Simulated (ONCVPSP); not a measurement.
# Ga: generating and testing an ONCV potential

Aim: build the potential from the settings below, then test how well it stands in for the atom: other configurations, scattering, ghost states and the plane-wave cutoff that it needs.

Method: ONCVPSP 4.0.1.1 (patched build), PBEsol, scalar-relativistic.

### Step 1. Starting point

Typed settings, in words:

```
element                 : gallium (Ga, Z = 31)
type                    : optimised norm-conserving Vanderbilt (ONCV)
frozen core             : [Ar]
valence charge          : 13
reference configuration : 3d10 4s2 4p1
partial waves           : 4s: rc 1.50 bohr, ncon 4, nbas 8, qcut 4 1/bohr, 3 projectors, debl 0.8 Ha; 4p: rc 2.25 bohr, ncon 4, nbas 8, qcut 4.2 1/bohr, 2 projectors, debl 3.6 Ha; 3d: rc 0.70 bohr, ncon 4, nbas 8, qcut 14.4 1/bohr, 3 projectors, debl 1.6 Ha
local potential         : polynomial inside 0.50 bohr (lpopt 5, dvloc0 0 Ha)
core correction         : Teter function, fcfact 4.25, rcfact 1.7
```

### Step 2. The generation run

Ga.dat reads:

```
# ATOM AND REFERENCE CONFIGURATION
# atsym  z   nc   nv     iexc    psfile
  Ga 31.00    5    3  -116133      upf
#
#   n    l    f
    1    0    2.00
    2    0    2.00
    2    1    6.00
    3    0    2.00
    3    1    6.00
    3    2   10.00
    4    0    2.00
    4    1    1.00
#
# PSEUDOPOTENTIAL AND OPTIMIZATION
# lmax
    2
#
#   l,   rc,      ep,       ncon, nbas, qcut
    0    1.50    0.00    4    8    4.00
    1    2.25    0.00    4    8    4.20
    2    0.70    0.00    4    8   14.40
#
# LOCAL POTENTIAL
# lloc, lpopt,  rc(5),   dvloc0
    4    5    0.50    0.00
#
# VANDERBILT-KLEINMAN-BYLANDER PROJECTORs
# l, nproj, debl
    0    3    0.80
    1    2    3.60
    2    3    1.60
#
# MODEL CORE CHARGE
# icmod, fcfact, rcfact
    3    4.25    1.70
#
# LOG DERIVATIVE ANALYSIS
# epsh1, epsh2, depsh
   -2.00    5.00    0.02
#
# OUTPUT GRID
# rlmax, drl
    6.00    0.01
#
# TEST CONFIGURATIONS
# ncnf
    4
# nvcnf
#   n    l    f
    3
    3    2   10.00
    4    0    2.00
    4    1    0.00
#
    3
    3    2   10.00
    4    0    1.00
    4    1    0.00
#
    3
    3    2   10.00
    4    0    0.00
    4    1    0.00
#
    3
    3    2    9.00
    4    0    2.00
    4    1    1.00
#
```

Launch:

```bash
oncvpsp.x < Ga.dat > Ga.out
```

What the program wrote to Ga.out (without the consistency checks and plot data):

```text
ONCVPSP  (Optimized Norm-Conservinng Vanderbilt PSeudopotential)
scalar-relativistic version 4.0.1.1, modified

#   n    l    f        energy (Ha)
    1    0    2.00    -3.7561965E+02
    2    0    2.00    -4.6348649E+01
    2    1    6.00    -4.0359209E+01
    3    0    2.00    -5.4307204E+00
    3    1    6.00    -3.6264969E+00
    3    2   10.00    -7.0419174E-01
    4    0    2.00    -3.2937413E-01
    4    1    1.00    -9.4479440E-02

Reference configufation results
  iterations    32
  all-electron total energy (Ha)   -1.94245904D+03

Begin loop to  construct optimized pseudo wave functions
and semi-local pseudopoentials for all angular momenta

   Wellstate for l =  0  n =  5
     eigenvalue =   0.4706
     asymptotic potential =   0.9706
     half-point radius =  4.6810

   Wellstate for l =  0  n =  6
     eigenvalue =   1.2706
     asymptotic potential =   1.7706
     half-point radius =  4.9695

Calculating optimized projector #   1

 for l=   0

    Fraction of norm inside rc  0.162239
    Optimizing pswf for qcut=   4.01 a_B^-1,  ecut=   8.03 Ha
    Residual kinetic energy error=  5.93D-04 Ha

    Energy error per electron        Cutoff
         Ha          eV             Ha
         0.01000     0.27211        4.74
         0.00100     0.02721        7.38
         0.00010     0.00272       60.38
         0.00001     0.00027       80.52

Calculating optimized projector #   2

 for l=   0

    Fraction of norm inside rc  0.097241
    Optimizing pswf for qcut=   4.01 a_B^-1,  ecut=   8.03 Ha
    Residual kinetic energy error=  2.02D-03 Ha

    Energy error per electron        Cutoff
         Ha          eV             Ha
         0.01000     0.27211        5.90
         0.00100     0.02721        8.87
         0.00010     0.00272       12.65
         0.00001     0.00027       99.85

Calculating optimized projector #   3

 for l=   0

    Fraction of norm inside rc  0.077373
    Optimizing pswf for qcut=   4.01 a_B^-1,  ecut=   8.03 Ha
    Residual kinetic energy error=  6.35D-03 Ha

    Energy error per electron        Cutoff
         Ha          eV             Ha
         0.01000     0.27211        7.27
         0.00100     0.02721       10.85
         0.00010     0.00272       15.32
         0.00001     0.00027      123.64

   Wellstate for l =  1  n =  7
     eigenvalue =   3.5055
     asymptotic potential =   4.0055
     half-point radius =  4.3030

Calculating optimized projector #   1

 for l=   1

    Fraction of norm inside rc  0.239206
    Optimizing pswf for qcut=   4.21 a_B^-1,  ecut=   8.85 Ha
    Residual kinetic energy error=  2.33D-05 Ha

    Energy error per electron        Cutoff
         Ha          eV             Ha
         0.01000     0.27211        1.38
         0.00100     0.02721        4.06
         0.00010     0.00272        7.30
         0.00001     0.00027       13.89

Calculating optimized projector #   2

 for l=   1

    Fraction of norm inside rc  0.133076
    Optimizing pswf for qcut=   4.21 a_B^-1,  ecut=   8.85 Ha
    Residual kinetic energy error=  3.90D-03 Ha

    Energy error per electron        Cutoff
         Ha          eV             Ha
         0.01000     0.27211        8.06
         0.00100     0.02721       11.25
         0.00010     0.00272       45.22
         0.00001     0.00027       53.23

   Wellstate for l =  2  n =  4
     eigenvalue =   0.8958
     asymptotic potential =   1.3958
     half-point radius =  2.9708

   Wellstate for l =  2  n =  5
     eigenvalue =   2.4958
     asymptotic potential =   2.9958
     half-point radius =  2.9628

Calculating optimized projector #   1

 for l=   2

    Fraction of norm inside rc  0.496020
    Optimizing pswf for qcut=  14.40 a_B^-1,  ecut= 103.65 Ha
    Residual kinetic energy error=  2.29D-02 Ha

    Energy error per electron        Cutoff
         Ha          eV             Ha
         0.01000     0.27211      157.75
         0.00100     0.02721      447.24
         0.00010     0.00272      518.05
         0.00001     0.00027      795.85

Calculating optimized projector #   2

 for l=   2

    Fraction of norm inside rc  0.056813
    Optimizing pswf for qcut=  14.40 a_B^-1,  ecut= 103.65 Ha
    Residual kinetic energy error=  3.64D-03 Ha

    Energy error per electron        Cutoff
         Ha          eV             Ha
         0.01000     0.27211       92.20
         0.00100     0.02721      123.80
         0.00010     0.00272      435.12
         0.00001     0.00027      642.81

Calculating optimized projector #   3

 for l=   2

    Fraction of norm inside rc  0.043708
    Optimizing pswf for qcut=  14.40 a_B^-1,  ecut= 103.65 Ha
    Residual kinetic energy error=  4.74D-03 Ha

    Energy error per electron        Cutoff
         Ha          eV             Ha
         0.01000     0.27211       95.00
         0.00100     0.02721      124.28
         0.00010     0.00272      551.39
         0.00001     0.00027      647.60

Construct Vanderbilt / Kleinmman-Bylander projectors

B matrix Hermiticity error, ll=   0
   1   2    3.3225E-05
   1   3   -6.4471E-05
   2   3    2.6872E-05

  Orthonormal projector coefficients -4.9849E+01  3.3957E+01  6.2824E+00

B matrix Hermiticity error, ll=   1
   1   2    8.8338E-05

  Orthonormal projector coefficients  9.8689E+00  6.5383E-01

B matrix Hermiticity error, ll=   2
   1   2    2.3614E-04
   1   3   -4.4853E-04
   2   3    8.3478E-05

  Orthonormal projector coefficients -4.0477E+02 -2.7011E+01 -9.9895E+00

Model core correction analysis
  based on d2Exc/dn_idn_j

d2excae - all-electron derivatives

   -3.043060D-02   -6.147932D-03   -2.484510D-03
   -6.147153D-03   -3.283828D-02   -2.472083D-02
   -2.484224D-03   -2.471605D-02   -2.958694D-02

d2excps - pseudofunction derivatives with no core correction

   -4.996815D-02   -6.591565D-03   -2.536619D-03
   -6.590712D-03   -3.340579D-02   -2.488677D-02
   -2.536352D-03   -2.488231D-02   -2.960735D-02

rms 2nd derivative error    6.519140E-03

rmatch, rhocmatch    0.7888   14.9860

Teter function model core charge with specified parameters

d2excps - pseudofunction derivatives with core correction

   -3.205261D-02   -5.240215D-03   -2.152918D-03
   -5.239717D-03   -3.214278D-02   -2.450589D-02
   -2.152664D-03   -2.450020D-02   -2.949425D-02

rms 2nd derivative error    7.515397E-04

Pseudoatom total energy  -78.068887

Diagnostic tests using Vanderbilt-Kleinman-Bylander pseudopotentials
  1 or more projectors used as specified by nproj input data

   l    rcore       rmatch      e in        delta e   norm test  slope test

   0   1.5050309   1.5507269  -0.3293741   0.0000000   1.0000282   1.0000237
run_diag: lschvkbbe ERROR   2   1   0  60  4.70625863E-01  3.73563277E-01
   0   1.5050309   1.5507269   0.4706259  -0.0970626   0.0150837   0.0242380
run_diag: lschvkbbe ERROR   3   1   0  60  1.27062586E+00  1.09356328E+00
   0   1.5050309   1.5507269   1.2706259  -0.1770626   0.0584631   0.0734870

   1   2.2605188   2.3291530  -0.0944794   0.0000002   1.0000112   1.0000022
   1   2.2605188   2.3291530   3.5055206   0.0000625   1.0001311   1.0001311

   2   0.7040474   0.7254238  -0.7041917   0.0000430   1.0002177   1.0002070
   2   0.7040474   0.7254238   0.8958083   0.0000043   1.0004785   1.0004785
   2   0.7040474   0.7254238   2.4958083  -0.0000362   1.0005729   1.0005729

 Testing for bound ghosts
   n   l    E NL Schr. Eq   E Basis Diag.   E Cutoff

       0                       -5.464201    152.70  WARNING - GHOST(-)
   1   0       -0.329374       -0.298865    152.70

       1                       -3.522490     58.84  WARNING - GHOST(-)
   2   1       -0.094479       -0.081613     58.84

       2                       -7.213038    892.74  WARNING - GHOST(-)
   3   2       -0.704149       -0.643997    892.74

 Testing for highly-localized positive-energy ghosts
       l    <radius>/rc     E Basis Diag.   E Cutoff

       0        0.878049       11.572526    152.70  WARNING - GHOST(+)

       0        0.922456       23.366753    152.70  WARNING - GHOST(+)

       2        0.978276      149.999096    892.74  WARNING - GHOST(+)

Test configuration 0

   n   l     f        eae           eps        diff
   1   0  2.0000 -375.61965393
   2   0  2.0000  -46.34864928
   2   1  6.0000  -40.35920948
   3   0  2.0000   -5.43072042
   3   1  6.0000   -3.62649692
   3   2 10.0000   -0.70419174   -0.70414872    4.30D-05
   4   0  2.0000   -0.32937413   -0.32937408    4.21D-08
   4   1  1.0000   -0.09447944   -0.09447928    1.56D-07

    Total energies and differences
      AE_ref= -1.94245904D+03  AE_tst= -1.94245904D+03  dif=  0.00D+00
      PS_ref= -7.80688873D+01  PS_tst= -7.80688873D+01  dif= -4.26D-14
      PSP excitation error=  4.26D-14

Test configuration 1

   n   l     f        eae           eps        diff
   1   0  2.0000 -375.92733777
   2   0  2.0000  -46.65355864
   2   1  6.0000  -40.66447422
   3   0  2.0000   -5.73608184
   3   1  6.0000   -3.93199529
   3   2 10.0000   -1.00907077   -1.00767828    1.39D-03
   4   0  2.0000   -0.60131681   -0.60156857   -2.52D-04

    Total energies and differences
      AE_ref= -1.94245904D+03  AE_tst= -1.94225032D+03  dif=  2.09D-01
      PS_ref= -7.80688873D+01  PS_tst= -7.78600784D+01  dif=  2.09D-01
      PSP excitation error= -8.15D-05

Test configuration 2

   n   l     f        eae           eps        diff
   1   0  2.0000 -376.37605627
   2   0  2.0000  -47.09223196
   2   1  6.0000  -41.10399110
   3   0  2.0000   -6.17882276
   3   1  6.0000   -4.37474556
   3   2 10.0000   -1.44746884   -1.44400929    3.46D-03
   4   0  1.0000   -0.95668758   -0.95947804   -2.79D-03

    Total energies and differences
      AE_ref= -1.94245904D+03  AE_tst= -1.94147356D+03  dif=  9.85D-01
      PS_ref= -7.80688873D+01  PS_tst= -7.70820119D+01  dif=  9.87D-01
      PSP excitation error= -1.39D-03

Test configuration 3

psatom: WARNING lschvkbb convergence error n,l,iter=   2   1   4
ea(ii),et,emin,emax -1.028555E-01 -1.131410E-01 -1.131410E-01 -1.131410E-01
run_config: WARNING for fully non-local PS atom, stg. 1
 WARNING no output for configuration 4

Test configuration 4

   n   l     f        eae           eps        diff
   1   0  2.0000 -376.33193440
   2   0  2.0000  -47.09367464
   2   1  6.0000  -41.10126073
   3   0  2.0000   -6.11857165
   3   1  6.0000   -4.30653983
   3   2  9.0000   -1.35728092   -1.38526292   -2.80D-02
   4   0  2.0000   -0.71135253   -0.70911973    2.23D-03
   4   1  1.0000   -0.40894435   -0.40699393    1.95D-03

    Total energies and differences
      AE_ref= -1.94245904D+03  AE_tst= -1.94144070D+03  dif=  1.02D+00
      PS_ref= -7.80688873D+01  PS_tst= -7.70378272D+01  dif=  1.03D+00
      PSP excitation error= -1.27D-02
```

Wall time 8.3 s (1 thread of Neoverse-N1, shared host).

Partial waves on a coarse radial grid (AE all-electron, PS pseudo):

```tsv
r (bohr)	4s AE	4s PS
0.113	0.1612	0.0083
0.225	0.0830	0.0221
0.338	-0.1784	0.0437
0.450	-0.3081	0.0730
0.563	-0.2878	0.1124
0.675	-0.1764	0.1635
0.788	-0.0255	0.2261
0.900	0.1291	0.2946
1.013	0.2725	0.3655
1.125	0.3944	0.4360
1.238	0.4947	0.5070
1.350	0.5722	0.5739
1.463	0.6305	0.6305
1.575	0.6709	0.6709
1.688	0.6968	0.6968
1.800	0.7100	0.7100
1.913	0.7131	0.7131
2.025	0.7078	0.7078
2.138	0.6958	0.6958
2.250	0.6787	0.6786
2.363	0.6573	0.6573
2.475	0.6333	0.6332
2.588	0.6068	0.6068
2.700	0.5792	0.5792
2.813	0.5506	0.5506
2.925	0.5219	0.5218
```

Densities times 4π (e/bohr³); a dash where the program caps the true core:

```tsv
r (bohr)	pseudo valence	true core	model core
0.113	2.876	–	62.28
0.338	66.68	109.8	52.04
0.563	40.67	45.47	36.12
0.788	15.03	15.06	20.53
1.013	6.058	3.909	9.313
1.238	2.705	0.948	3.219
1.463	1.408	0.2273	0.7753
1.688	0.8362	0.05493	0.1043
1.913	0.5401	0.01346	0.002881
2.138	0.3654	0.003352	0.0009905
2.363	0.2532	0.0008459	0.0008932
2.588	0.1778	0.0002161	5.535e-05
2.813	0.1258	5.586e-05	3.815e-05
```

### Step 3. Transferability, from the output's test configurations

1 test gave no usable energy difference (3d10 4s0 4p0).

Energies count from the reference configuration 3d10 4s2 4p1; the error is all-electron less pseudo.

| valence configuration | charge | ΔE all-electron (eV) | error AE − PS (meV) |
| --- | --- | --- | --- |
| 3d10 4s2 4p0 | +1 | 5.680 | -2.2 |
| 3d10 4s1 4p0 | +2 | 26.816 | -38 |
| 3d9 4s2 4p1 | +1 | 27.711 | -346 |

### Step 4. Scattering by logarithmic derivatives

Taken from the files of the generation run. The phase is arctan(r·R′/R) of the radial function R, unwrapped, with energies in Ha. A pole is an energy at which the radial function vanishes at the test radius. The pseudo phase is shifted by a multiple of π to meet the all-electron one at the reference energy. Levels narrower than the energy grid can be missing from the poles. The last column is the largest difference on the grid between −0.5 and +0.5 Ha.

| channel | radius (bohr) | reference (Ha) | poles AE | poles PS | window around the reference with phases within 0.05 rad (Ha) | largest difference near zero (rad) |
| --- | --- | --- | --- | --- | --- | --- |
| s | 1.52 | -0.33 | 4.39 | 4.39 | the whole range | 0.000 |
| p | 2.29 | -0.09 | 1.27 | 1.26 | the whole range | 0.001 |
| d | 0.71 | -0.70 | none | none | the whole range | 0.000 |

Phases (rad) along the scan:

```tsv
E (Ha)	p AE	p PS	d AE	d PS
-1.98	1.256	1.254	-0.639	-0.639
-1.62	1.201	1.199	-0.752	-0.752
-1.26	1.111	1.110	-0.852	-0.852
-0.90	0.941	0.939	-0.940	-0.940
-0.54	0.526	0.524	-1.017	-1.017
-0.18	-0.422	-0.422	-1.085	-1.085
0.18	-1.094	-1.094	-1.144	-1.144
0.54	-1.354	-1.354	-1.197	-1.197
0.90	-1.483	-1.484	-1.243	-1.243
1.26	-1.569	-1.570	-1.284	-1.284
1.62	-1.640	-1.641	-1.321	-1.321
1.98	-1.714	-1.716	-1.355	-1.355
2.34	-1.816	-1.818	-1.385	-1.385
2.70	-2.003	-2.007	-1.413	-1.413
3.06	-2.541	-2.546	-1.439	-1.439
3.42	-3.753	-3.753	-1.462	-1.462
3.78	-4.276	-4.277	-1.484	-1.485
4.14	-4.454	-4.456	-1.505	-1.505
4.50	-4.541	-4.545	-1.525	-1.525
4.86	-4.595	-4.600	-1.544	-1.544
```

### Step 5. Convergence and ghost test

From the same output: the cutoffs (Ha) at which the residual kinetic energy of the hardest occupied pseudo-wave falls to 1 and 0.1 mHa per electron are 447 Ha and 518 Ha.

The program's own ghost test: GHOST(-) flagged for s at -148.7 eV, p at -95.9 eV, d at -196.3 eV; GHOST(+) flagged for s at 314.9 eV, s at 635.8 eV, d at 4081.7 eV.

Cutoff (Ha) at which the first wave of each channel reaches a given error (Ha per electron):

```tsv
error	s	p	d
1.0e-02	4.7	1.4	157.7
3.2e-03	6.0	1.9	376.6
1.0e-03	7.4	4.1	447.2
3.2e-04	14.7	6.1	482.6
1.0e-04	60.4	7.3	518.0
3.2e-05	73.3	8.8	639.7
1.0e-05	80.5	13.9	795.9
```

### Step 6. What came out

| quantity | value |
| --- | --- |
| cutoffs for 1 and 0.1 mHa per electron, occupied waves | 447 Ha and 518 Ha |
| bound ghosts | s at -148.69 eV, p at -95.85 eV, d at -196.28 eV |
| GHOST(+) flags | s at 315 eV, s at 636 eV, d at 4082 eV |
| largest test error (AE − PS) | -346 meV, for 3d9 4s2 4p1 (1 test unsolved) |
| largest phase difference near zero energy, channels read | 0.001 rad |
| rms error of d²Exc/dn², without and with the model core | 6.52 and 0.75 mHa |

A bound ghost (s, p, d) makes it unfit for use: electrons can fall into a state that the atom doesn't have. Close by lie the frozen 3s level (-147.8 eV) and 3p level (-98.7 eV). By total energies transferability is poor: the largest error is 346 meV on 27.7 eV, for 3d9 4s2 4p1. Of the tests 1 gave no usable energy difference, which is a warning in itself. It counts as very hard, with 447 Ha needed at the looser tolerance. At the looser tolerance the 3d wave is the slowest; 4s needs 7 Ha. Near zero energy the phases of the channels with partial waves agree within 0.001 rad. The program also flags highly localised states, GHOST(+) (s, d).
